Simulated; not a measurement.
# ScC2: one candidate structure, part 2 of 3

Where does ScC2 go from the start given, cubic Laves (C15) type (Fd-3m, No. 227)?

DFT PBE, scalar-relativistic, plane waves, PAW. Earlier steps stand in the parts before.

### Step 3. Rough relaxation on the coarse mesh

Contents of input.yaml:

```yaml
crystal:
  lattice:
    - [0.0, 3.2631793978, 3.2631793978]
    - [3.2631793978, 0.0, 3.2631793978]
    - [3.2631793978, 3.2631793978, 0.0]
  atoms:
    - { symbol: Sc, position: [0.0, 0.0, 0.0] }
    - { symbol: Sc, position: [0.25, 0.25, 0.25] }
    - { symbol: C, position: [0.625, 0.625, 0.625] }
    - { symbol: C, position: [0.125, 0.625, 0.625] }
    - { symbol: C, position: [0.625, 0.625, 0.125] }
    - { symbol: C, position: [0.625, 0.125, 0.625] }
basis:
  ecutwfc: 420
kpoints:
  mp_grid: { grid: [4, 4, 4] }
hamiltonian:
  xc: pbe
scf:
  occupations: { method: gaussian, width: 0.1 }
  lower_state_search: "off"
output:
  forces: true
  stress: true
  eigenvalues: true
relax:
  adjacent_minimum: "off"
  f_tol: 0.04
  max_steps: 70
  cell: { stress_tol: 0.4 }
```

Launch:

```
$ dft run input.yaml --threads 1 --pin off --max-ram 2560MiB --backend cpu --events-out ev --progress --plain --runs-dir out
```

Log:

```text
Warning: RAYON_NUM_THREADS=1 ignored (pool sized by the plan → 1); use --threads N
Engine: dft, aarch64-unknown-linux-gnu
Pseudopotentials: kind: paw
Pseudopotential: Sc, paw, valence charge 11, recommended cutoff 420 eV (normal), Sc.paw
Pseudopotential: C, paw, valence charge 4, recommended cutoff 420 eV (normal), C.paw
Functional definition: PBE
  parameter kappa = 0.804
  parameter beta = 0.06672455060314922
  exchange = pbe_x(kappa = kappa, mu = beta*pi^2/3)
  correlation = pbe_c(beta = beta)
Crystal: 6 atoms, lattice volume = 69.495 Å³
Basis set: ecut = 420 eV, 1363 PW (Γ), exchange–correlation on 64×64×64 points (8 copies of the dense FFT grid, shifted against one another)
Bands: 25, of which v1, the nominal top of the filled ones, is band 19 counted from 1 (18 counted from 0)
Symmetry: 48 space group operations
Space group: Fd-3m (ITA 227), of the structure as read, at distance tolerance 4.1e-5 Å
k-points: 8 of 64
Non-local potential: Sc, projectors of the file, l = 0: 3, l = 1: 2, l = 2: 3, l = 3: 1
Non-local potential: C, projectors of the file, l = 0: 2, l = 1: 2, l = 2: 1
PAW form: soft (Blöchl's): semilocal exchange-correlation on the pseudo side does not see the compensation charge
PAW one-centre angular grid: Sc, 590 points (default); XC on 64 Gauss nodes
PAW one-centre angular grid: C, 110 points (default); XC on 64 Gauss nodes
Initial density: superposition of atomic densities (neutral atoms: chi_scale 0, normalization atom), corrected by the library's trained network
Initial wavefunctions: pseudopotential atomic-orbital guess
Functional: x = pbe(κ = 0.804, μ = 0.2195149727645171), c = pbe(β = 0.06672455060314922)
SCF iter   1: F=—  HF=-5264.397161 eV  |F-HF|=—  |Δ(HF+E_count)|=         —  Δρ=8.12e-3  dr2=7.79e-2  ethr=1.77e-3  ⟨swp⟩=4.2  Hψ=755  notcnv=0
preconditioner: auto → none  [insulator: Δε(μ)=0.119 eV  Ē_g=6.882 eV  σ=0.100 eV  W_gap=0.56  n_scr=14 (ndim 8)  ℏωp=20.9 eV  f_vac=0.000  D(μ)=3.39/eV (n_scr^D=26)  ε∞_Penn≈10.2]
SCF iter   2: F=—  HF=-5264.386652 eV  |F-HF|=—  |Δ(HF+E_count)|=   1.05e-2  Δρ=1.68e-3  dr2=1.31e-3  ethr=2.05e-4  ⟨swp⟩=1.2  Hψ=266  notcnv=0
SCF iter   3: F=—  HF=-5264.386742 eV  |F-HF|=—  |Δ(HF+E_count)|=   8.97e-5  Δρ=8.02e-4  dr2=2.66e-4  ethr=3.44e-6  ⟨swp⟩=2.4  Hψ=256  notcnv=0
SCF iter   4: F=—  HF=-5264.386836 eV  |F-HF|=—  |Δ(HF+E_count)|=   9.40e-5  Δρ=9.62e-5  dr2=2.99e-6  ethr=6.99e-7  ⟨swp⟩=2.2  Hψ=255  notcnv=0
SCF iter   5: F=—  HF=-5264.386835 eV  |F-HF|=—  |Δ(HF+E_count)|=   9.58e-7  Δρ=7.97e-6  dr2=5.70e-8  ethr=7.87e-9  ⟨swp⟩=2.4  Hψ=290  notcnv=0
SCF iter   6: F=-5264.386835 eV  HF=-5264.386835 eV  |F-HF|=1.64e-11  |Δ(HF+E_count)|=   2.76e-9  Δρ=9.29e-7  dr2=3.15e-10  ethr=1.50e-10  ⟨swp⟩=5.4  Hψ=729  notcnv=0
SCF 1 converged in 6 iterations: F = -5264.386835 eV  dr2 = 3.15e-10
relax step   1: F+E_penalty+E_count = -5264.38683474 eV  Δ(F+E_penalty+E_count) = +0.000e0 eV  max|allowed force component| = 1.465e-17 eV/Å  Δτ_max = 0.0000 Å  P = -18.655 GPa  Ω = 69.495 Å³  (6 SCF iters, dr2 threshold 1.00e-7 eV, accepted)
Crystal: 6 atoms, lattice volume = 59.819 Å³
Basis set: ecut = 420 eV, 1211 PW (Γ), exchange–correlation on 64×64×64 points (8 copies of the dense FFT grid, shifted against one another)
Initial density: handed on by an earlier stage of this run
Initial wavefunctions: those handed on with the density
iter 1 solved again at ethr=4.73e-4 eV; its pass at ethr=3.10e-3 eV (dr2=1.80e-1 eV) is discarded
SCF iter   1: F=—  HF=-5265.169339 eV  |F-HF|=—  |Δ(HF+E_count)|=         —  Δρ=1.13e-2  dr2=1.79e-1  ethr=4.73e-4  ⟨swp⟩=1.1  Hψ=1211  notcnv=0
preconditioner: auto → none  [insulator: Δε(μ)=0.158 eV  Ē_g=7.541 eV  σ=0.100 eV  W_gap=0.63  n_scr=14 (ndim 8)  ℏωp=22.5 eV  f_vac=0.000  D(μ)=6.38/eV (n_scr^D=64)  ε∞_Penn≈9.9]
SCF iter   2: F=—  HF=-5265.143005 eV  |F-HF|=—  |Δ(HF+E_count)|=   2.63e-2  Δρ=3.35e-3  dr2=7.07e-3  ethr=4.70e-4  ⟨swp⟩=2.0  Hψ=271  notcnv=0
SCF iter   3: F=—  HF=-5265.142151 eV  |F-HF|=—  |Δ(HF+E_count)|=   8.54e-4  Δρ=8.97e-4  dr2=3.86e-4  ethr=1.86e-5  ⟨swp⟩=2.5  Hψ=295  notcnv=0
SCF iter   4: F=—  HF=-5265.142297 eV  |F-HF|=—  |Δ(HF+E_count)|=   1.46e-4  Δρ=1.78e-4  dr2=8.11e-6  ethr=1.02e-6  ⟨swp⟩=2.6  Hψ=304  notcnv=0
iter 5 did not close the SCF: its close was put off for the readings that it lacked (scf_convergence_deferred on its scf_iter line)
SCF iter   5: F=-5265.142307 eV  HF=-5265.142307 eV  |F-HF|=5.79e-8  |Δ(HF+E_count)|=   9.90e-6  Δρ=1.09e-5  dr2=9.37e-8  ethr=2.14e-8  ⟨swp⟩=2.5  Hψ=331  notcnv=0
SCF iter   6: F=-5265.142307 eV  HF=-5265.142307 eV  |F-HF|=1.11e-9  |Δ(HF+E_count)|=   9.06e-9  Δρ=2.15e-6  dr2=1.84e-9  ethr=2.47e-10  ⟨swp⟩=2.2  Hψ=627  notcnv=0
SCF 2 converged in 6 iterations: F = -5265.142307 eV  dr2 = 1.84e-9
relax step   2: F+E_penalty+E_count = -5265.14230667 eV  Δ(F+E_penalty+E_count) = -7.555e-1 eV  max|allowed force component| = 4.356e-17 eV/Å  Δτ_max = 0.0000 Å  P = -4.682 GPa  Ω = 59.819 Å³  energy of the carried Pulay correction = +1.919e-2 eV  (6 SCF iters, dr2 threshold 6.00e-7 eV, accepted)
Crystal: 6 atoms, lattice volume = 57.157 Å³
Basis set: ecut = 420 eV, 1139 PW (Γ), exchange–correlation on 64×64×64 points (8 copies of the dense FFT grid, shifted against one another)
iter 1 solved again at ethr=7.41e-5 eV; its pass at ethr=3.10e-3 eV (dr2=2.82e-2 eV) is discarded
SCF iter   1: F=—  HF=-5265.187631 eV  |F-HF|=—  |Δ(HF+E_count)|=         —  Δρ=4.84e-3  dr2=2.97e-2  ethr=7.41e-5  ⟨swp⟩=1.0  Hψ=1170  notcnv=0
preconditioner: auto → Kerker (q_TF=auto, 2.549 Å⁻¹)  [metal: Δε(μ)=0.124 eV  Ē_g=15.606 eV  σ=0.100 eV  W_gap=0.47  n_scr=14 (ndim 8)  ℏωp=28.6 eV  f_vac=0.000  D(μ)=5.59/eV (n_scr^D=64)]
SCF iter   2: F=—  HF=-5265.183709 eV  |F-HF|=—  |Δ(HF+E_count)|=   3.92e-3  Δρ=1.69e-3  dr2=9.71e-4  ethr=7.41e-5  ⟨swp⟩=2.0  Hψ=290  notcnv=0
SCF iter   3: F=—  HF=-5265.183633 eV  |F-HF|=—  |Δ(HF+E_count)|=   7.63e-5  Δρ=9.16e-4  dr2=4.13e-4  ethr=2.55e-6  ⟨swp⟩=1.8  Hψ=232  notcnv=0
SCF iter   4: F=—  HF=-5265.183568 eV  |F-HF|=—  |Δ(HF+E_count)|=   6.43e-5  Δρ=3.94e-4  dr2=8.12e-5  ethr=1.09e-6  ⟨swp⟩=1.0  Hψ=200  notcnv=0
SCF iter   5: F=—  HF=-5265.183556 eV  |F-HF|=—  |Δ(HF+E_count)|=   1.28e-5  Δρ=8.22e-5  dr2=4.19e-6  ethr=2.14e-7  ⟨swp⟩=2.1  Hψ=279  notcnv=0
SCF iter   6: F=-5265.183555 eV  HF=-5265.183555 eV  |F-HF|=1.21e-8  |Δ(HF+E_count)|=   4.59e-7  Δρ=9.78e-6  dr2=4.85e-8  ethr=1.58e-9  ⟨swp⟩=5.4  Hψ=810  notcnv=0
SCF 3 converged in 6 iterations: F = -5265.183555 eV  dr2 = 4.85e-8
relax step   3: F+E_penalty+E_count = -5265.18355506 eV  Δ(F+E_penalty+E_count) = -4.125e-2 eV  max|allowed force component| = 3.701e-17 eV/Å  Δτ_max = 0.0000 Å  P = +0.688 GPa  Ω = 57.157 Å³  energy of the carried Pulay correction = +2.498e-2 eV  (6 SCF iters, dr2 threshold 6.00e-7 eV, accepted)
Crystal: 6 atoms, lattice volume = 57.484 Å³
iter 1 solved again at ethr=1.04e-6 eV; its pass at ethr=3.10e-3 eV (dr2=3.94e-4 eV) is discarded
SCF iter   1: F=—  HF=-5265.183501 eV  |F-HF|=—  |Δ(HF+E_count)|=         —  Δρ=5.52e-4  dr2=3.96e-4  ethr=1.04e-6  ⟨swp⟩=2.0  Hψ=1057  notcnv=0
preconditioner: auto → Kerker (q_TF=auto, 2.546 Å⁻¹)  [metal: Δε(μ)=0.119 eV  Ē_g=15.764 eV  σ=0.100 eV  W_gap=0.47  n_scr=14 (ndim 8)  ℏωp=28.6 eV  f_vac=0.000  D(μ)=5.88/eV (n_scr^D=64)]
SCF iter   2: F=—  HF=-5265.183464 eV  |F-HF|=—  |Δ(HF+E_count)|=   3.75e-5  Δρ=2.54e-4  dr2=8.46e-5  ethr=1.04e-6  ⟨swp⟩=1.2  Hψ=203  notcnv=0
SCF iter   3: F=—  HF=-5265.183450 eV  |F-HF|=—  |Δ(HF+E_count)|=   1.33e-5  Δρ=5.66e-5  dr2=1.67e-6  ethr=2.23e-7  ⟨swp⟩=1.9  Hψ=230  notcnv=0
iter 4 did not close the SCF: its close was put off for the readings that it lacked (scf_convergence_deferred on its scf_iter line)
SCF iter   4: F=-5265.183450 eV  HF=-5265.183450 eV  |F-HF|=3.83e-9  |Δ(HF+E_count)|=   3.94e-7  Δρ=7.56e-6  dr2=1.63e-8  ethr=4.40e-9  ⟨swp⟩=2.1  Hψ=273  notcnv=0
iter 5 did not close the SCF: its close was put off for the readings that it lacked (scf_convergence_deferred on its scf_iter line)
SCF iter   5: F=-5265.183450 eV  HF=-5265.183450 eV  |F-HF|=1.00e-11  |Δ(HF+E_count)|=   6.47e-9  Δρ=1.39e-6  dr2=6.14e-10  ethr=4.29e-11  ⟨swp⟩=2.8  Hψ=351  notcnv=0
SCF iter   6: F=-5265.183450 eV  HF=-5265.183450 eV  |F-HF|=6.37e-12  |Δ(HF+E_count)|=  1.74e-10  Δρ=1.93e-7  dr2=1.06e-11  ethr=1.62e-12  ⟨swp⟩=1.0  Hψ=535  notcnv=0
SCF 4 converged in 6 iterations: F = -5265.183450 eV  dr2 = 1.06e-11
relax step   4: F+E_penalty+E_count = -5265.18345009 eV  Δ(F+E_penalty+E_count) = +1.050e-4 eV  max|allowed force component| = 5.397e-17 eV/Å  Δτ_max = 0.0000 Å  P = -0.074 GPa  Ω = 57.484 Å³  energy of the carried Pulay correction = +2.425e-2 eV  (6 SCF iters, dr2 threshold 6.00e-7 eV, accepted)
Basis set: ecut = 420 eV, 1139 PW (Γ), exchange–correlation on 60×60×60 points (8 copies of the dense FFT grid, shifted against one another)
Initial wavefunctions: pseudopotential atomic-orbital guess (no wavefunctions were taken with the density)
iter 1 solved again at ethr=8.01e-8 eV; its pass at ethr=3.10e-3 eV (dr2=3.04e-5 eV) is discarded
SCF iter   1: F=—  HF=-5265.172180 eV  |F-HF|=—  |Δ(HF+E_count)|=         —  Δρ=5.57e-4  dr2=2.77e-5  ethr=8.01e-8  ⟨swp⟩=2.6  Hψ=1212  notcnv=0
preconditioner: auto → Kerker (q_TF=auto, 2.546 Å⁻¹)  [metal: Δε(μ)=0.121 eV  Ē_g=15.764 eV  σ=0.100 eV  W_gap=0.47  n_scr=14 (ndim 8)  ℏωp=28.6 eV  f_vac=0.000  D(μ)=5.85/eV (n_scr^D=64)]
SCF iter   2: F=—  HF=-5265.172222 eV  |F-HF|=—  |Δ(HF+E_count)|=   4.12e-5  Δρ=2.98e-4  dr2=6.45e-6  ethr=7.29e-8  ⟨swp⟩=2.1  Hψ=290  notcnv=0
SCF iter   3: F=—  HF=-5265.172248 eV  |F-HF|=—  |Δ(HF+E_count)|=   2.68e-5  Δρ=3.61e-5  dr2=1.94e-7  ethr=1.70e-8  ⟨swp⟩=2.0  Hψ=288  notcnv=0
SCF iter   4: F=—  HF=-5265.172247 eV  |F-HF|=—  |Δ(HF+E_count)|=   9.04e-7  Δρ=1.97e-6  dr2=1.65e-9  ethr=5.12e-10  ⟨swp⟩=2.0  Hψ=257  notcnv=0
iter 5 did not close the SCF: its close was put off for the readings that it lacked (scf_convergence_deferred on its scf_iter line)
SCF iter   5: F=-5265.172247 eV  HF=-5265.172247 eV  |F-HF|=2.36e-11  |Δ(HF+E_count)|=  5.11e-10  Δρ=3.36e-7  dr2=5.34e-11  ethr=4.34e-12  ⟨swp⟩=2.1  Hψ=289  notcnv=0
SCF iter   6: F=-5265.172247 eV  HF=-5265.172247 eV  |F-HF|=0.00e0  |Δ(HF+E_count)|=    0.00e0  Δρ=4.74e-8  dr2=7.70e-13  ethr=1.00e-12  ⟨swp⟩=1.5  Hψ=453  notcnv=0
SCF 5 converged in 6 iterations: F = -5265.172247 eV  dr2 = 7.70e-13
relax step   5: F+E_penalty+E_count = -5265.17224745 eV  Δ(F+E_penalty+E_count) = +1.120e-2 eV  max|allowed force component| = 6.245e-17 eV/Å  Δτ_max = 0.0000 Å  P = -0.415 GPa  Ω = 57.484 Å³  stress off target by 4.15e-1 GPa  SCF on the basis re-selected at this cell (its energy is not comparable with the rows above)  (6 SCF iters)
basis re-selected at this cell: Δ(F+E_penalty+E_count) = +1.120e-2 eV, ΔP = -0.341 GPa vs the last step (what re-selecting the basis moved, of the pressure what is left beyond the Pulay correction that the steps carried, after the strain that the cell walked since its last selection, with what the two solves' SCF thresholds leave and, on support functions, any second-order correction that the steps lacked; it is no measure of the basis error at this ecutwfc). The dense FFT grid was sized anew with the basis: this SCF ran on 30×30×30 points, the steps before it on 32×32×32, so part of this shift can come from that change (see relax.cell in the input reference). This SCF's stress stands 4.15e-1 GPa from its target on what of the cell is left free (relax.cell.stress_tol is 4.00e-1 GPa) and its largest allowed force component is 6.25e-17 eV/Å (relax.f_tol is 4.00e-2 eV/Å): not within both, so this SCF does not close the relaxation
Crystal: 6 atoms, lattice volume = 57.305 Å³
iter 1 solved again at ethr=3.02e-7 eV; its pass at ethr=3.10e-3 eV (dr2=1.15e-4 eV) is discarded
SCF iter   1: F=—  HF=-5265.172866 eV  |F-HF|=—  |Δ(HF+E_count)|=         —  Δρ=3.05e-4  dr2=1.20e-4  ethr=3.02e-7  ⟨swp⟩=2.0  Hψ=1056  notcnv=0
preconditioner: auto → Kerker (q_TF=auto, 2.548 Å⁻¹)  [metal: Δε(μ)=0.119 eV  Ē_g=15.775 eV  σ=0.100 eV  W_gap=0.46  n_scr=14 (ndim 8)  ℏωp=28.6 eV  f_vac=0.000  D(μ)=5.79/eV (n_scr^D=64)]
SCF iter   2: F=—  HF=-5265.172852 eV  |F-HF|=—  |Δ(HF+E_count)|=   1.44e-5  Δρ=1.41e-4  dr2=2.59e-5  ethr=3.02e-7  ⟨swp⟩=1.1  Hψ=202  notcnv=0
SCF iter   3: F=—  HF=-5265.172848 eV  |F-HF|=—  |Δ(HF+E_count)|=   4.10e-6  Δρ=3.08e-5  dr2=5.18e-7  ethr=6.81e-8  ⟨swp⟩=1.9  Hψ=231  notcnv=0
iter 4 did not close the SCF: its close was put off for the readings that it lacked (scf_convergence_deferred on its scf_iter line)
SCF iter   4: F=-5265.172848 eV  HF=-5265.172848 eV  |F-HF|=4.62e-10  |Δ(HF+E_count)|=   1.17e-7  Δρ=4.38e-6  dr2=6.61e-9  ethr=1.36e-9  ⟨swp⟩=2.1  Hψ=273  notcnv=0
iter 5 did not close the SCF: its close was put off for the readings that it lacked (scf_convergence_deferred on its scf_iter line)
SCF iter   5: F=-5265.172848 eV  HF=-5265.172848 eV  |F-HF|=4.82e-11  |Δ(HF+E_count)|=   1.93e-9  Δρ=7.67e-7  dr2=2.33e-10  ethr=1.74e-11  ⟨swp⟩=3.0  Hψ=356  notcnv=0
SCF iter   6: F=-5265.172848 eV  HF=-5265.172848 eV  |F-HF|=0.00e0  |Δ(HF+E_count)|=  3.91e-11  Δρ=1.06e-7  dr2=4.00e-12  ethr=1.00e-12  ⟨swp⟩=1.0  Hψ=459  notcnv=0
SCF 6 converged in 6 iterations: F = -5265.172848 eV  dr2 = 4.00e-12
relax step   6: F+E_penalty+E_count = -5265.17284789 eV  Δ(F+E_penalty+E_count) = -6.004e-4 eV  max|allowed force component| = 2.621e-17 eV/Å  Δτ_max = 0.0000 Å  P = +0.000 GPa  Ω = 57.305 Å³  energy of the carried Pulay correction = +3.680e-4 eV  (6 SCF iters, dr2 threshold 4.30e-7 eV, accepted)
iter 1 solved again at ethr=7.28e-9 eV; its pass at ethr=3.10e-3 eV (dr2=2.77e-6 eV) is discarded
SCF iter   1: F=—  HF=-5265.172205 eV  |F-HF|=—  |Δ(HF+E_count)|=         —  Δρ=2.44e-5  dr2=6.09e-8  ethr=7.28e-9  ⟨swp⟩=3.1  Hψ=1338  notcnv=0
preconditioner: auto → Kerker (q_TF=auto, 2.548 Å⁻¹)  [metal: Δε(μ)=0.118 eV  Ē_g=15.776 eV  σ=0.100 eV  W_gap=0.46  n_scr=14 (ndim 8)  ℏωp=28.6 eV  f_vac=0.000  D(μ)=5.81/eV (n_scr^D=64)]
SCF iter   2: F=—  HF=-5265.172203 eV  |F-HF|=—  |Δ(HF+E_count)|=   1.65e-6  Δρ=1.30e-5  dr2=1.29e-8  ethr=1.60e-10  ⟨swp⟩=2.5  Hψ=295  notcnv=0
iter 3 did not close the SCF: its close was put off for the readings that it lacked (scf_convergence_deferred on its scf_iter line)
SCF iter   3: F=-5265.172203 eV  HF=-5265.172203 eV  |F-HF|=4.15e-10  |Δ(HF+E_count)|=   4.38e-8  Δρ=1.66e-6  dr2=4.00e-10  ethr=3.39e-11  ⟨swp⟩=2.0  Hψ=288  notcnv=0
iter 4 did not close the SCF: its close was put off for the readings that it lacked (scf_convergence_deferred on its scf_iter line)
SCF iter   4: F=-5265.172203 eV  HF=-5265.172203 eV  |F-HF|=9.09e-13  |Δ(HF+E_count)|=  5.84e-10  Δρ=8.46e-8  dr2=2.57e-12  ethr=1.05e-12  ⟨swp⟩=2.0  Hψ=268  notcnv=0
iter 5 did not close the SCF: its close was put off for the readings that it lacked (scf_convergence_deferred on its scf_iter line)
SCF iter   5: F=-5265.172203 eV  HF=-5265.172203 eV  |F-HF|=2.73e-12  |Δ(HF+E_count)|=  3.64e-12  Δρ=1.82e-8  dr2=1.79e-13  ethr=1.00e-12  ⟨swp⟩=1.0  Hψ=200  notcnv=0
iter 6 did not close the SCF: its close was put off for the readings that it lacked (scf_convergence_deferred on its scf_iter line)
SCF iter   6: F=-5265.172203 eV  HF=-5265.172203 eV  |F-HF|=1.82e-12  |Δ(HF+E_count)|=  3.64e-12  Δρ=2.82e-9  dr2=2.40e-15  ethr=1.00e-12  ⟨swp⟩=1.0  Hψ=200  notcnv=0
SCF iter   7: F=-5265.172203 eV  HF=-5265.172203 eV  |F-HF|=9.09e-13  |Δ(HF+E_count)|=  9.09e-13  Δρ=6.86e-10  dr2=5.28e-16  ethr=1.00e-12  ⟨swp⟩=1.2  Hψ=450  notcnv=0
SCF 7 converged in 7 iterations: F = -5265.172203 eV  dr2 = 5.28e-16
relax step   7: F+E_penalty+E_count = -5265.17220325 eV  Δ(F+E_penalty+E_count) = +6.446e-4 eV  max|allowed force component| = 1.966e-17 eV/Å  Δτ_max = 0.0000 Å  P = -0.007 GPa  Ω = 57.305 Å³  stress off target by 6.74e-3 GPa  SCF on the basis re-selected at this cell (its energy is not comparable with the rows above)  (7 SCF iters)
basis re-selected at this cell: Δ(F+E_penalty+E_count) = +6.446e-4 eV, ΔP = -0.007 GPa vs the last step (what re-selecting the basis moved, of the pressure what is left beyond the Pulay correction that the steps carried, after the strain that the cell walked since its last selection, with what the two solves' SCF thresholds leave and, on support functions, any second-order correction that the steps lacked; it is no measure of the basis error at this ecutwfc). This SCF's stress stands 6.74e-3 GPa from its target on what of the cell is left free (relax.cell.stress_tol is 4.00e-1 GPa) and its largest allowed force component is 1.97e-17 eV/Å (relax.f_tol is 4.00e-2 eV/Å): within both
SCF converged after 7 iterations
Free energy (F): -5265.172203 eV
Harris-Foulkes:  -5265.172203 eV  (|F-HF|=9.09e-13)
Internal energy: -5265.143175 eV  (E = F + TS)
E sigma→0 (E₀):  -5265.157689 eV
Entropy (-TS):   -0.029029 eV (-4.838 meV/atom)
Fermi energy:    13.869216 eV
--- Per-component energies (eV) ---
  E_band       = -132.990885
  E_kinetic    = 859.123855
  E_local      = -1473.136796  (includes V_loc(G=0)·N_el)
  E_nonlocal   = 276.907789
  E_hartree    = 477.074672
  E_xc         = -400.956167
  E_vxc        = -496.946705  (∫ρ·V_xc dr)
  E_paw        = -2303.134896  (= ΣΔE_a)
  E_vpaw       = -253.088421  (= ΣTr[D̂ρ^β])
  E_aug_tail   = 0.000050  (compensation charges beyond the density's cutoff)
  E_ewald      = -2701.021682
  E_smearing   = -0.029029  (= −TS)
  E_closure    = 0.000000  (closes the sum)
  Σ components = -5265.172203   (vs F -5265.172203, Δ=0.00e0)
--- Forces (eV/Å), atoms counted from 1 ---
  atom   1  Sc    -0.00000000    -0.00000000     0.00000000
  atom   2  Sc    -0.00000000    -0.00000000    -0.00000000
  atom   3  C     -0.00000000     0.00000000    -0.00000000
  atom   4  C     -0.00000000     0.00000000    -0.00000000
  atom   5  C     -0.00000000     0.00000000     0.00000000
  atom   6  C     -0.00000000    -0.00000000     0.00000000
  max |Σ_I F_I| component: 2.08e-17 eV/Å
--- Stress (GPa, compression-positive) ---
       -0.006742       0.000000       0.000000
        0.000000      -0.006742       0.000000
        0.000000       0.000000      -0.006742
  P = ⅓ Tr σ = -0.0067 GPa (-0.067 kbar)
--- Band table (eV; the first three rows and the last of 8) ---
  k-point 0: bands = ["-35.5786", "-35.1624", "-14.4185", "-14.4185", "-14.4185", "-13.8101", "-13.8101", "-13.8101", "-1.6798", "6.3733", "6.3987", "6.3987", "6.3987", "8.5096", "8.5096", "8.5096", "9.0140", "9.0140", "15.8477", "15.8477", "15.8477", "17.9200", "18.0957", "18.0957", "18.5067"]
  k-point 1: bands = ["-35.5353", "-35.2064", "-14.4717", "-14.4717", "-14.4591", "-13.8039", "-13.7578", "-13.7578", "-1.0871", "3.5440", "5.7585", "5.7585", "7.5126", "8.9752", "8.9752", "10.3522", "10.3522", "10.6260", "15.0722", "15.0722", "15.4938", "17.1236", "17.1236", "17.6726", "18.1434"]
  k-point 2: bands = ["-35.4750", "-35.2673", "-14.5179", "-14.5179", "-14.5079", "-13.7869", "-13.7125", "-13.7125", "-0.0968", "1.8050", "5.3648", "5.3648", "7.4819", "9.4197", "9.4197", "12.2694", "12.2694", "13.4997", "13.4997", "14.0873", "14.9088", "15.1262", "16.7345", "16.7345", "17.2805"]
  k-point 7: bands = ["-35.3714", "-35.3714", "-14.6348", "-14.6348", "-14.1302", "-14.1302", "-13.6225", "-13.6225", "0.8721", "0.8721", "4.8210", "4.8210", "9.9834", "9.9834", "10.0452", "10.0452", "13.0048", "13.0048", "13.9693", "13.9693", "14.7562", "14.7562", "16.3876", "16.3876", "17.0189"]
--- Relaxed structure (5 steps of the walk, 5 accepted, 2 SCFs on fresh bases) ---
  F+E_penalty+E_count = -5265.17220325 eV   max|allowed force component| = 1.966e-17 eV/Å   (the final SCF, on the basis selected at the relaxed cell)
  cell:  # Å, volume = 57.3054 Å³
    - [8.407363854277724e-34, 3.0600030827809377, 3.060003082780938]
    - [3.0600030827809377, 3.406511532386638e-34, 3.060003082780938]
    - [3.0600030827809377, 3.0600030827809377, -3.981777915311969e-34]
  atoms:
    - { symbol: Sc, position: [-5.422351748083318e-33, -2.1822691205235508e-33, 7.521252093355382e-33] }
    - { symbol: Sc, position: [0.25, 0.25, 0.25] }
    - { symbol: C, position: [0.6250000000000001, 0.6250000000000001, 0.6250000000000001] }
    - { symbol: C, position: [0.1250000000000001, 0.6250000000000001, 0.6250000000000001] }
    - { symbol: C, position: [0.6250000000000001, 0.6250000000000001, 0.1250000000000001] }
    - { symbol: C, position: [0.6250000000000001, 0.1250000000000001, 0.6250000000000001] }
```

It took 6.6 s on 1 thread of Arm Neoverse V2, shared host; peak memory 0.32 GiB.

Relaxation path:

| step | E - E(step 1) (eV/cell) | largest force component (eV/Å) | pressure (GPa) | volume (Å³) |
| --- | --- | --- | --- | --- |
| 1 | 0.0000 | 0.0000 | -18.66 | 69.49 |
| 2 | -0.7555 | 0.0000 | -4.68 | 59.82 |
| 3 | -0.7967 | 0.0000 | 0.69 | 57.16 |
| 4 | -0.7966 | 0.0000 | -0.07 | 57.48 |
| 5 | -0.7854 | 0.0000 | -0.41 | 57.48 |
| 6 | -0.7860 | 0.0000 | 0.00 | 57.31 |
| 7 | -0.7854 | 0.0000 | -0.01 | 57.31 |

Step 1 is the start. Steps 5, 7 each repeat the geometry before them on a plane-wave basis chosen anew, so the energy can jump there without any move.

Lengths and angles in the start's conventional setting:

|  | before | after | change |
| --- | --- | --- | --- |
| a (Å) | 6.526 | 6.120 | -6.2 % |
| b (Å) | 6.526 | 6.120 | -6.2 % |
| c (Å) | 6.526 | 6.120 | -6.2 % |
| volume (Å³/atom) | 11.58 | 9.55 | -17.5 % |
| shortest distance (Å) | 2.307 | 2.164 | -6.2 % |
| space group (0.01 Å) | Fd-3m | Fd-3m | same |

Forces and stress were held to the start's 48 operations: a distortion of lower symmetry was not tested.

(Part 2 of 3 ends here.)
